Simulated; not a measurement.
# Be3Cd2Te: a trial structure relaxed, part 3 of 3

The task: take a trial cell of Be3Cd2Te to zero force and stress.

DFT PBE, scalar-relativistic, plane waves, PAW.

## Step 5: Relaxation on the finer mesh

The end of the coarse run is made exact in the group found at a tolerance of 0.06 Å and reduced to its primitive cell.

input.yaml reads:

```yaml
crystal:
  lattice:
    - [3.4648341745, 0.0, 0.0]
    - [0.0, 3.4648341745, 0.0]
    - [0.0, 0.0, 10.0915535038]
  atoms:
    - { symbol: Be, position: [0.0, 0.0, 0.0] }
    - { symbol: Be, position: [0.5, 0.5, 0.5] }
    - { symbol: Be, position: [0.5, 0.5, 0.0] }
    - { symbol: Cd, position: [0.5, 0.5, 0.2442138924] }
    - { symbol: Cd, position: [0.5, 0.5, 0.7557861076] }
    - { symbol: Te, position: [0.0, 0.0, 0.5] }
basis:
  ecutwfc: 420
kpoints:
  mp_grid: { grid: [12, 12, 4] }
hamiltonian:
  xc: pbe
scf:
  occupations: { method: gaussian, width: 0.1 }
output:
  forces: true
  stress: true
  eigenvalues: true
  write_density: true
  write_potential: true
  elf: true
  volumetric_format: npy
relax:
  adjacent_minimum: "off"
  f_tol: 0.01
  max_steps: 80
  cell: { stress_tol: 0.05 }
```

Run with:

```console
> dft run input.yaml --threads 1 --pin off --max-ram 2560MiB --backend cpu --events-out ev --progress --plain --runs-dir out
```

The log of the run:

```text
Warning: RAYON_NUM_THREADS=1 ignored (pool sized by the plan → 1); use --threads N
Engine: dft, x86_64-unknown-linux-gnu
Pseudopotentials: kind: paw
Pseudopotential: Be, paw, valence charge 2, recommended cutoff 420 eV (normal), Be.paw
Pseudopotential: Cd, paw, valence charge 20, recommended cutoff 420 eV (normal), Cd.paw
Pseudopotential: Te, paw, valence charge 16, recommended cutoff 420 eV (normal), Te.paw
Functional definition: PBE
  parameter kappa = 0.804
  parameter beta = 0.06672455060314922
  exchange = pbe_x(kappa = kappa, mu = beta*pi^2/3)
  correlation = pbe_c(beta = beta)
Crystal: 6 atoms, lattice volume = 121.150 Å³
Basis set: ecut = 420 eV, 2349 PW (Γ), exchange–correlation on 48×48×144 points (8 copies of the dense FFT grid, shifted against one another)
Bands: 38, of which v1, the nominal top of the filled ones, is band 31 counted from 1 (30 counted from 0)
Symmetry: 16 space group operations
Space group: P4/mmm (ITA 123), of the structure as read, at distance tolerance 4.9e-5 Å
k-points: 84 of 576
Non-local potential: Be, projectors of the file, l = 0: 2, l = 1: 2, l = 2: 1
Non-local potential: Cd, projectors of the file, l = 0: 3, l = 1: 2, l = 2: 2, l = 3: 1
Non-local potential: Te, projectors of the file, l = 0: 2, l = 1: 2, l = 2: 2, l = 3: 2
PAW form: soft (Blöchl's): semilocal exchange-correlation on the pseudo side does not see the compensation charge
PAW one-centre angular grid: Be, 110 points (default); XC on 64 Gauss nodes
PAW one-centre angular grid: Cd, 590 points (default); XC on 64 Gauss nodes
PAW one-centre angular grid: Te, 590 points (default); XC on 64 Gauss nodes
Initial density: superposition of atomic densities (neutral atoms: chi_scale 0, normalization atom), corrected by the library's trained network
Initial wavefunctions: pseudopotential atomic-orbital guess
Functional: x = pbe(κ = 0.804, μ = 0.2195149727645171), c = pbe(β = 0.06672455060314922)
SCF iter   1: F=—  HF=-23763.489982 eV  |F-HF|=—  |Δ(HF+E_count)|=         —  Δρ=5.37e-3  dr2=6.19e-1  ethr=1.77e-3  ⟨swp⟩=8.9  Hψ=14963  notcnv=0
preconditioner: auto → Kerker (q_TF=auto, 2.440 Å⁻¹)  [metal: Δε(μ)=0.016 eV  Ē_g=9.453 eV  σ=0.100 eV  W_gap=0.09  n_scr=26 (ndim 8)  ℏωp=20.2 eV  f_vac=0.000  D(μ)=2.19/eV (n_scr^D=4)]
SCF iter   2: F=—  HF=-23763.457900 eV  |F-HF|=—  |Δ(HF+E_count)|=   3.21e-2  Δρ=3.60e-3  dr2=2.94e-1  ethr=9.99e-4  ⟨swp⟩=1.0  Hψ=3867  notcnv=0  defer=1
SCF iter   3: F=—  HF=-23763.431850 eV  |F-HF|=—  |Δ(HF+E_count)|=   2.61e-2  Δρ=1.39e-3  dr2=4.22e-3  ethr=4.75e-4  ⟨swp⟩=2.0  Hψ=3536  notcnv=0  defer=1
SCF iter   4: F=—  HF=-23763.431171 eV  |F-HF|=—  |Δ(HF+E_count)|=   6.79e-4  Δρ=5.96e-4  dr2=1.17e-3  ethr=6.80e-6  ⟨swp⟩=2.1  Hψ=4791  notcnv=0  defer=100
SCF iter   5: F=—  HF=-23763.431146 eV  |F-HF|=—  |Δ(HF+E_count)|=   2.55e-5  Δρ=2.96e-4  dr2=3.54e-4  ethr=1.90e-6  ⟨swp⟩=1.0  Hψ=3037  notcnv=0  defer=100
SCF iter   6: F=—  HF=-23763.431117 eV  |F-HF|=—  |Δ(HF+E_count)|=   2.90e-5  Δρ=1.05e-4  dr2=5.85e-5  ethr=5.71e-7  ⟨swp⟩=2.0  Hψ=3547  notcnv=0  defer=100
SCF iter   7: F=—  HF=-23763.431093 eV  |F-HF|=—  |Δ(HF+E_count)|=   2.43e-5  Δρ=2.74e-5  dr2=3.45e-6  ethr=9.44e-8  ⟨swp⟩=2.0  Hψ=3772  notcnv=0  defer=101
SCF iter   8: F=-23763.431092 eV  HF=-23763.431092 eV  |F-HF|=2.08e-8  |Δ(HF+E_count)|=   3.50e-7  Δρ=7.94e-6  dr2=7.55e-8  ethr=1.61e-10  ⟨swp⟩=12.6  Hψ=23864  notcnv=0
SCF 1 converged in 8 iterations: F = -23763.431092 eV  dr2 = 7.55e-8
relax step   1: F+E_penalty+E_count = -23763.43109223 eV  Δ(F+E_penalty+E_count) = +0.000e0 eV  max|allowed force component| = 7.660e-2 eV/Å  Δτ_max = 0.0000 Å  P = +0.035 GPa  Ω = 121.150 Å³  (8 SCF iters, dr2 threshold 1.00e-7 eV, accepted)
Crystal: 6 atoms, lattice volume = 121.453 Å³
Initial density: handed on by an earlier stage of this run
Initial wavefunctions: those handed on with the density
iter 1 solved again at ethr=7.40e-6 eV; its pass at ethr=3.10e-3 eV (dr2=4.59e-3 eV) is discarded
SCF iter   1: F=—  HF=-23763.433218 eV  |F-HF|=—  |Δ(HF+E_count)|=         —  Δρ=1.09e-3  dr2=4.61e-3  ethr=7.40e-6  ⟨swp⟩=3.0  Hψ=14906  notcnv=0
preconditioner: auto → Kerker (q_TF=auto, 2.439 Å⁻¹)  [metal: Δε(μ)=0.037 eV  Ē_g=9.406 eV  σ=0.100 eV  W_gap=0.21  n_scr=26 (ndim 8)  ℏωp=20.2 eV  f_vac=0.000  D(μ)=2.58/eV (n_scr^D=18)]
SCF iter   2: F=—  HF=-23763.432774 eV  |F-HF|=—  |Δ(HF+E_count)|=   4.44e-4  Δρ=5.35e-4  dr2=1.33e-3  ethr=7.40e-6  ⟨swp⟩=1.0  Hψ=3192  notcnv=0
SCF iter   3: F=—  HF=-23763.432632 eV  |F-HF|=—  |Δ(HF+E_count)|=   1.42e-4  Δρ=9.75e-5  dr2=3.50e-5  ethr=2.15e-6  ⟨swp⟩=1.6  Hψ=3291  notcnv=0
SCF iter   4: F=—  HF=-23763.432613 eV  |F-HF|=—  |Δ(HF+E_count)|=   1.92e-5  Δρ=4.19e-5  dr2=3.29e-6  ethr=5.64e-8  ⟨swp⟩=2.0  Hψ=4578  notcnv=0
SCF iter   5: F=—  HF=-23763.432612 eV  |F-HF|=—  |Δ(HF+E_count)|=   4.91e-7  Δρ=1.54e-5  dr2=6.75e-7  ethr=5.91e-10  ⟨swp⟩=10.9  Hψ=23009  notcnv=0
SCF iter   6: F=-23763.432612 eV  HF=-23763.432612 eV  |F-HF|=1.41e-8  |Δ(HF+E_count)|=   2.71e-8  Δρ=4.45e-6  dr2=5.67e-8  ethr=5.91e-10  ⟨swp⟩=8.7  Hψ=18677  notcnv=0
SCF 2 converged in 6 iterations: F = -23763.432612 eV  dr2 = 5.67e-8
relax step   2: F+E_penalty+E_count = -23763.43261211 eV  Δ(F+E_penalty+E_count) = -1.520e-3 eV  max|allowed force component| = 2.653e-2 eV/Å  Δτ_max = 0.0215 Å  P = -0.041 GPa  Ω = 121.453 Å³  energy of the carried Pulay correction = -7.355e-5 eV  (6 SCF iters, dr2 threshold 3.67e-7 eV, accepted)
Crystal: 6 atoms, lattice volume = 121.233 Å³
iter 1 solved again at ethr=1.21e-7 eV; its pass at ethr=3.10e-3 eV (dr2=7.53e-5 eV) is discarded
SCF iter   1: F=—  HF=-23763.432882 eV  |F-HF|=—  |Δ(HF+E_count)|=         —  Δρ=2.13e-4  dr2=7.78e-5  ethr=1.21e-7  ⟨swp⟩=2.6  Hψ=14730  notcnv=0
preconditioner: auto → Kerker (q_TF=auto, 2.440 Å⁻¹)  [metal: Δε(μ)=0.036 eV  Ē_g=9.409 eV  σ=0.100 eV  W_gap=0.20  n_scr=26 (ndim 8)  ℏωp=20.2 eV  f_vac=0.000  D(μ)=2.62/eV (n_scr^D=18)]
SCF iter   2: F=—  HF=-23763.432841 eV  |F-HF|=—  |Δ(HF+E_count)|=   4.07e-5  Δρ=1.08e-4  dr2=2.19e-5  ethr=1.21e-7  ⟨swp⟩=2.0  Hψ=3532  notcnv=0
SCF iter   3: F=—  HF=-23763.432835 eV  |F-HF|=—  |Δ(HF+E_count)|=   6.73e-6  Δρ=2.26e-5  dr2=1.58e-6  ethr=3.54e-8  ⟨swp⟩=2.0  Hψ=4362  notcnv=0
SCF iter   4: F=—  HF=-23763.432834 eV  |F-HF|=—  |Δ(HF+E_count)|=   2.70e-7  Δρ=6.60e-6  dr2=1.10e-7  ethr=2.55e-9  ⟨swp⟩=2.0  Hψ=4679  notcnv=0
SCF iter   5: F=-23763.432834 eV  HF=-23763.432834 eV  |F-HF|=1.04e-8  |Δ(HF+E_count)|=   2.72e-8  Δρ=2.48e-6  dr2=2.10e-8  ethr=7.10e-11  ⟨swp⟩=9.0  Hψ=20105  notcnv=0
SCF 3 converged in 5 iterations: F = -23763.432834 eV  dr2 = 2.10e-8
relax step   3: F+E_penalty+E_count = -23763.43283430 eV  Δ(F+E_penalty+E_count) = -2.222e-4 eV  max|allowed force component| = 4.544e-3 eV/Å  Δτ_max = 0.0041 Å  P = +0.042 GPa  Ω = 121.233 Å³  energy of the carried Pulay correction = -2.026e-5 eV  (5 SCF iters, dr2 threshold 4.40e-8 eV, accepted)
Crystal: 6 atoms, lattice volume = 121.333 Å³
iter 1 solved again at ethr=9.46e-8 eV; its pass at ethr=3.10e-3 eV (dr2=5.86e-5 eV) is discarded
SCF iter   1: F=—  HF=-23763.432849 eV  |F-HF|=—  |Δ(HF+E_count)|=         —  Δρ=8.46e-5  dr2=6.12e-5  ethr=9.46e-8  ⟨swp⟩=2.1  Hψ=13830  notcnv=0
preconditioner: auto → Kerker (q_TF=auto, 2.439 Å⁻¹)  [metal: Δε(μ)=0.038 eV  Ē_g=9.408 eV  σ=0.100 eV  W_gap=0.21  n_scr=26 (ndim 8)  ℏωp=20.2 eV  f_vac=0.000  D(μ)=2.61/eV (n_scr^D=18)]
SCF iter   2: F=—  HF=-23763.432832 eV  |F-HF|=—  |Δ(HF+E_count)|=   1.64e-5  Δρ=4.50e-5  dr2=2.18e-5  ethr=9.46e-8  ⟨swp⟩=1.0  Hψ=3192  notcnv=0
SCF iter   3: F=—  HF=-23763.432823 eV  |F-HF|=—  |Δ(HF+E_count)|=   9.18e-6  Δρ=1.20e-5  dr2=6.67e-7  ethr=3.51e-8  ⟨swp⟩=1.5  Hψ=3251  notcnv=0
SCF iter   4: F=—  HF=-23763.432833 eV  |F-HF|=—  |Δ(HF+E_count)|=   1.00e-5  Δρ=5.52e-6  dr2=8.19e-8  ethr=1.08e-9  ⟨swp⟩=2.2  Hψ=4607  notcnv=0
SCF iter   5: F=-23763.432833 eV  HF=-23763.432833 eV  |F-HF|=1.29e-9  |Δ(HF+E_count)|=   9.09e-9  Δρ=1.97e-6  dr2=7.76e-9  ethr=1.79e-11  ⟨swp⟩=7.8  Hψ=17626  notcnv=0
SCF 4 converged in 5 iterations: F = -23763.432833 eV  dr2 = 7.76e-9
relax step   4: F+E_penalty+E_count = -23763.43283324 eV  Δ(F+E_penalty+E_count) = +1.058e-6 eV  max|allowed force component| = 1.052e-4 eV/Å  Δτ_max = 0.0008 Å  P = +0.008 GPa  Ω = 121.333 Å³  energy of the carried Pulay correction = -4.451e-5 eV  (5 SCF iters, dr2 threshold 1.11e-8 eV, accepted)
Initial wavefunctions: pseudopotential atomic-orbital guess (no wavefunctions were taken with the density)
iter 1 solved again at ethr=8.90e-7 eV; its pass at ethr=3.10e-3 eV (dr2=5.52e-4 eV) is discarded
SCF iter   1: F=—  HF=-23763.432887 eV  |F-HF|=—  |Δ(HF+E_count)|=         —  Δρ=1.70e-5  dr2=2.39e-8  ethr=8.90e-7  ⟨swp⟩=3.1  Hψ=21598  notcnv=0
eigensolver tolerance schedule: the retry pair's looser diagonalisation over-reported the residual by 23099.71 of it (diagonalisation noise at an unbounded share of the residual, at the tolerance the schedule requests for it); recorded, not acted on — ethr = c·dr2/N_el stays at c = 1.0e-1
preconditioner: auto → Kerker (q_TF=auto, 2.439 Å⁻¹)  [metal: Δε(μ)=0.038 eV  Ē_g=9.407 eV  σ=0.100 eV  W_gap=0.21  n_scr=26 (ndim 8)  ℏωp=20.2 eV  f_vac=0.000  D(μ)=2.61/eV (n_scr^D=18)]
SCF iter   2: F=—  HF=-23763.432870 eV  |F-HF|=—  |Δ(HF+E_count)|=   1.64e-5  Δρ=8.76e-6  dr2=9.07e-9  ethr=3.85e-11  ⟨swp⟩=3.3  Hψ=7562  notcnv=0
SCF iter   3: F=—  HF=-23763.432871 eV  |F-HF|=—  |Δ(HF+E_count)|=   7.18e-7  Δρ=9.81e-7  dr2=1.27e-9  ethr=1.46e-11  ⟨swp⟩=2.5  Hψ=4981  notcnv=0
SCF iter   4: F=—  HF=-23763.432871 eV  |F-HF|=—  |Δ(HF+E_count)|=   4.00e-9  Δρ=3.91e-7  dr2=3.70e-10  ethr=2.05e-12  ⟨swp⟩=2.1  Hψ=5134  notcnv=0
SCF iter   5: F=—  HF=-23763.432871 eV  |F-HF|=—  |Δ(HF+E_count)|=  3.13e-10  Δρ=1.55e-7  dr2=6.10e-11  ethr=1.00e-12  ⟨swp⟩=1.9  Hψ=4411  notcnv=0
SCF iter   6: F=-23763.432871 eV  HF=-23763.432871 eV  |F-HF|=0.00e0  |Δ(HF+E_count)|=  3.64e-11  Δρ=5.16e-8  dr2=4.52e-12  ethr=1.00e-12  ⟨swp⟩=6.8  Hψ=14736  notcnv=0
SCF 5 converged in 6 iterations: F = -23763.432871 eV  dr2 = 4.52e-12
relax step   5: F+E_penalty+E_count = -23763.43287117 eV  Δ(F+E_penalty+E_count) = -3.792e-5 eV  max|allowed force component| = 1.179e-4 eV/Å  Δτ_max = 0.0000 Å  P = +0.008 GPa  Ω = 121.333 Å³  stress off target by 2.21e-2 GPa  SCF on the basis re-selected at this cell (its energy is not comparable with the rows above)  (6 SCF iters)
basis re-selected at this cell: Δ(F+E_penalty+E_count) = -3.792e-5 eV, ΔP = -0.000 GPa vs the last step (what re-selecting the basis moved, of the pressure what is left beyond the Pulay correction that the steps carried, after the strain that the cell walked since its last selection, with what the two solves' SCF thresholds leave and, on support functions, any second-order correction that the steps lacked; it is no measure of the basis error at this ecutwfc). This SCF's stress stands 2.21e-2 GPa from its target on what of the cell is left free (relax.cell.stress_tol is 5.00e-2 GPa) and its largest allowed force component is 1.18e-4 eV/Å (relax.f_tol is 1.00e-2 eV/Å): within both
SCF converged after 6 iterations
Free energy (F): -23763.432871 eV
Harris-Foulkes:  -23763.432871 eV  (|F-HF|=0.00e0)
Internal energy: -23763.419804 eV  (E = F + TS)
E sigma→0 (E₀):  -23763.426338 eV
Entropy (-TS):   -0.013067 eV (-2.178 meV/atom)
Fermi energy:    8.716064 eV
--- Per-component energies (eV) ---
  E_band       = -1240.904476
  E_kinetic    = 1242.473622
  E_local      = -9756.904091  (includes V_loc(G=0)·N_el)
  E_nonlocal   = -231.912628
  E_hartree    = 4785.988056
  E_xc         = -532.443763
  E_vxc        = -603.815348  (∫ρ·V_xc dr)
  E_paw        = -13005.864535  (= ΣΔE_a)
  E_vpaw       = -1462.721976  (= ΣTr[D̂ρ^β])
  E_aug_tail   = -0.000168  (compensation charges beyond the density's cutoff)
  E_ewald      = -6264.756295
  E_smearing   = -0.013067  (= −TS)
  E_closure    = 0.000000  (closes the sum)
  Σ components = -23763.432871   (vs F -23763.432871, Δ=0.00e0)
--- Forces (eV/Å), atoms counted from 1 ---
  atom   1  Be    -0.00000000    -0.00000000     0.00000000
  atom   2  Be    -0.00000000     0.00000000     0.00000000
  atom   3  Be     0.00000000     0.00000000     0.00000000
  atom   4  Cd    -0.00000000     0.00000000     0.00011794
  atom   5  Cd    -0.00000000     0.00000000    -0.00011794
  atom   6  Te     0.00000000     0.00000000     0.00000000
  max |Σ_I F_I| component: 2.60e-18 eV/Å
--- Stress (GPa, compression-positive) ---
        0.000283       0.000000       0.000000
        0.000000       0.000283       0.000000
        0.000000       0.000000       0.022148
  P = ⅓ Tr σ = 0.0076 GPa (0.076 kbar)
--- Band table (eV; the first three rows and the last of 84) ---
  k-point 0: bands = ["-93.8359", "-93.8359", "-54.8983", "-54.8982", "-54.8806", "-54.8806", "-54.8806", "-54.8806", "-28.3026", "-28.2954", "-28.2829", "-28.2759", "-28.2759", "-4.5214", "-0.0436", "-0.0331", "0.0223", "0.0246", "0.3547", "0.3547", "0.3795", "0.3795", "0.5068", "0.5071", "1.7099", "2.2724", "5.3242", "6.2882", "6.9645", "6.9645", "10.5560", "10.5560", "11.1188", "11.5772", "13.2098", "13.9690", "14.0909", "15.1511"]
  k-point 1: bands = ["-93.8359", "-93.8359", "-54.8983", "-54.8982", "-54.8806", "-54.8806", "-54.8806", "-54.8806", "-28.3026", "-28.2954", "-28.2829", "-28.2759", "-28.2759", "-4.5212", "-0.0744", "-0.0077", "0.0227", "0.0243", "0.3583", "0.3583", "0.3759", "0.3759", "0.5068", "0.5070", "1.5666", "2.6442", "4.4886", "6.9660", "6.9660", "7.3027", "10.2884", "10.5463", "10.5463", "11.7004", "13.2098", "13.4194", "14.8221", "15.1030"]
  k-point 2: bands = ["-93.8359", "-93.8359", "-54.8983", "-54.8983", "-54.8806", "-54.8806", "-54.8806", "-54.8806", "-28.3026", "-28.2954", "-28.2829", "-28.2759", "-28.2759", "-4.5210", "-0.0908", "0.0033", "0.0233", "0.0237", "0.3659", "0.3659", "0.3683", "0.3683", "0.5068", "0.5070", "1.4798", "3.2217", "3.6930", "6.9674", "6.9674", "8.6313", "8.9793", "10.5367", "10.5367", "11.7354", "13.2098", "13.2925", "14.9979", "15.0449"]
  k-point 83: bands = ["-93.8356", "-93.8356", "-54.8977", "-54.8976", "-54.8847", "-54.8847", "-54.8846", "-54.8846", "-28.2990", "-28.2872", "-28.2820", "-28.2820", "-28.2550", "-1.5213", "0.1014", "0.1281", "0.1281", "0.1418", "0.1472", "0.1707", "0.1707", "0.2034", "0.6590", "0.6590", "2.9844", "2.9844", "6.3711", "6.5837", "6.5837", "7.1546", "7.6205", "8.6648", "8.8434", "8.9331", "10.7474", "10.7474", "10.8076", "10.8076"]
--- Relaxed structure (4 steps of the walk, 4 accepted, 1 SCFs on fresh bases) ---
  F+E_penalty+E_count = -23763.43287117 eV   max|allowed force component| = 1.179e-4 eV/Å   (the final SCF, on the basis selected at the relaxed cell)
  cell:  # Å, volume = 121.3333 Å³
    - [3.4596734843032113, -1.0535908534266852e-34, 0.0]
    - [-1.0535908534266852e-34, 3.4596734843032113, 0.0]
    - [0.0, 0.0, 10.137006144959221]
  atoms:
    - { symbol: Be, position: [-1.1367613974552167e-35, -1.838812208776544e-36, 4.297463902172229e-20] }
    - { symbol: Be, position: [0.5000000000000001, 0.5000000000000001, 0.5] }
    - { symbol: Be, position: [0.5000000000000001, 0.5000000000000001, 4.297463902172229e-20] }
    - { symbol: Cd, position: [0.5000000000000001, 0.5000000000000001, 0.24257555199086384] }
    - { symbol: Cd, position: [0.5000000000000001, 0.5000000000000001, 0.7574244480091361] }
    - { symbol: Te, position: [-1.1621383629933137e-34, -4.4986438908444605e-36, 0.5] }
```

Run time: 2.9 min. Hardware: 1 thread of Intel Xeon at 2.50GHz (Skylake/Cascade Lake), shared host; peak memory 0.6 GiB.

The steps of the relaxation:

| step | energy from step 1 (eV/cell) | largest force component (eV/Å) | pressure (GPa) | volume (Å³) |
| --- | --- | --- | --- | --- |
| 1 | 0.0000 | 0.0766 | 0.03 | 121.15 |
| 2 | -0.0015 | 0.0265 | -0.04 | 121.45 |
| 3 | -0.0017 | 0.0045 | 0.04 | 121.23 |
| 4 | -0.0017 | 0.0001 | 0.01 | 121.33 |
| 5 | -0.0018 | 0.0001 | 0.01 | 121.33 |

Step 1 is the start. Step 5 repeats the geometry before it on a plane-wave basis chosen anew for that cell, so its energy need not be comparable with the rows above.

|  | before | after | change |
| --- | --- | --- | --- |
| a (Å) | 3.465 | 3.460 | -0.1 % |
| b (Å) | 3.465 | 3.460 | -0.1 % |
| c (Å) | 10.092 | 10.137 | +0.5 % |
| volume (Å³/atom) | 20.19 | 20.22 | +0.2 % |
| shortest distance (Å) | 2.450 | 2.446 | -0.1 % |
| space group (0.01 Å) | P4/mmm | P4/mmm | same |

Forces and stress were held to the start's 16 operations: a distortion of lower symmetry was not tested.

Density in a lattice plane of the grid's cell (edges 3.46 and 10.14 Å, at 0.500 of the third edge), which holds Be and Cd.

Ten even steps from '0' (0.04 e/Å³) to '9' (25.18 e/Å³):
```
00000000
00000000
00000000
00024200
00049400
00012100
00000000
00000000
00000000
00000000
00000000
00000000
00000000
00012100
00049400
00024200
00000000
00000000
00000000
00000000
```
Columns run along the first of these edges and rows up along the second, over one cell in 8 and 20 even steps from the bottom left corner. Atoms in the plane (fractional): Be at (0.50, 0.50), Be at (0.50, 0.00), Cd at (0.50, 0.24), Cd at (0.50, 0.76).

ELF in the same plane.

Ten even steps from ' ' (0.00) to '@' (0.91):
```
==++++--::--++++
::--==++**++==--
..::::::--::::::
....--++##++--..
..::--**@@**--::
....::==++==::..
  ..::::::::::..
  ..--++++++--..
..::==::..::==::
..::==      ==::
..::==::..::==::
  ..--++++++--..
  ..::::::::::..
....::==++==::..
..::--**@@**--::
....--++##++--..
..::::::--::::::
::--==++**++==--
==++++--::--++++
****++      ++**
```
Columns run along the first of these edges and rows up along the second, over one cell in 8 and 20 even steps from the bottom left corner. Atoms in the plane (fractional): Be at (0.50, 0.50), Be at (0.50, 0.00), Cd at (0.50, 0.24), Cd at (0.50, 0.76).

Both are smooth fields of the valence electrons: close to the nuclei they are not physical.

Outside the cores ELF peaks at 0.80 on the Be–Be line, 1.1 Å from Be; 0.76 on the Be–Te line, 1.1 Å from Be; 0.67 beside Te, off the lines to its neighbours, 1.3 Å from Te.

## Step 6: A further run, with the input changed

input.yaml reads:

```yaml
crystal:
  lattice:
    - [3.4596734843, 0.0, 0.0]
    - [0.0, 3.4596734843, 0.0]
    - [0.0, 0.0, 10.137006145]
  atoms:
    - { symbol: Be, position: [0.0, 0.0, 0.0] }
    - { symbol: Be, position: [0.5, 0.5, 0.5] }
    - { symbol: Be, position: [0.5, 0.5, 0.0] }
    - { symbol: Cd, position: [0.5, 0.5, 0.242575552] }
    - { symbol: Cd, position: [0.5, 0.5, 0.757424448] }
    - { symbol: Te, position: [0.0, 0.0, 0.5] }
basis:
  ecutwfc: 420
kpoints:
  mp_grid: { grid: [12, 12, 4] }
hamiltonian:
  xc: pbe
scf:
  occupations: { method: fermi_dirac, width: 0.3 }
  n_extra_bands: 0
  max_iter: 100
output:
  forces: true
  eigenvalues: true
  stress: true
```

Run with:

```console
> dft run input.yaml --threads 1 --pin off --max-ram 2560MiB --backend cpu --events-out ev --progress --plain --runs-dir out
```

The log of the run:

```text
Error: inconsistent input (scf.n_extra_bands, scf.occupations.method): n_bands = 31 leaves no empty band above the 31 bands per channel that the deck's 62 electrons occupy, and the occupations search for the Fermi level (a smearing at a finite width, or tetrahedra): a level found among occupied bands alone can fill a metal as an insulator; raise scf.n_extra_bands until at least 32 bands are solved (omitted, it auto-derives to 42) (see scf.n_extra_bands in the input reference)
```

Wall time 0.33 s (1 thread of Intel Xeon at 2.50GHz (Skylake/Cascade Lake), shared host); peak memory 0.085 GiB.

## Step 7: Reading the log

The program refused the input before any cycle. Its message: «inconsistent input (scf.n_extra_bands, scf.occupations.method): n_bands = 31 leaves no empty band above the 31 bands per channel that the deck's 62 electrons occupy ...»

Look at the input: scf.occupations.method is fermi_dirac; scf.occupations.width is 0.3; scf.n_extra_bands is 0. There are no spare bands for the search of the Fermi level.


## Step 8: What came out

This closing draws on all 3 parts. Changes of volume or cell count from the first structure of part 1.

```
                              quantity                                                                       value
symmetry at the end (tolerance 0.05 Å)                                                space group P4/mmm (No. 123)
                     conventional cell  a = 3.460 Å, b = 3.460 Å, c = 10.137 Å, α = 90.00°, β = 90.00°, γ = 90.00°
                                volume                                                               20.22 Å³/atom
              energy over the elements                                                               +0.62 eV/atom
                       gap on the mesh                                                                none (metal)
```

The space group P4/mmm (No. 123) is kept, and the volume per atom grows by 19.1 % from the first guess. The formation energy is positive, so the separate elements lie lower. No finished test with a distortion of lower symmetry is shown, so the end may be a saddle point. The runs treat Te without spin-orbit coupling.
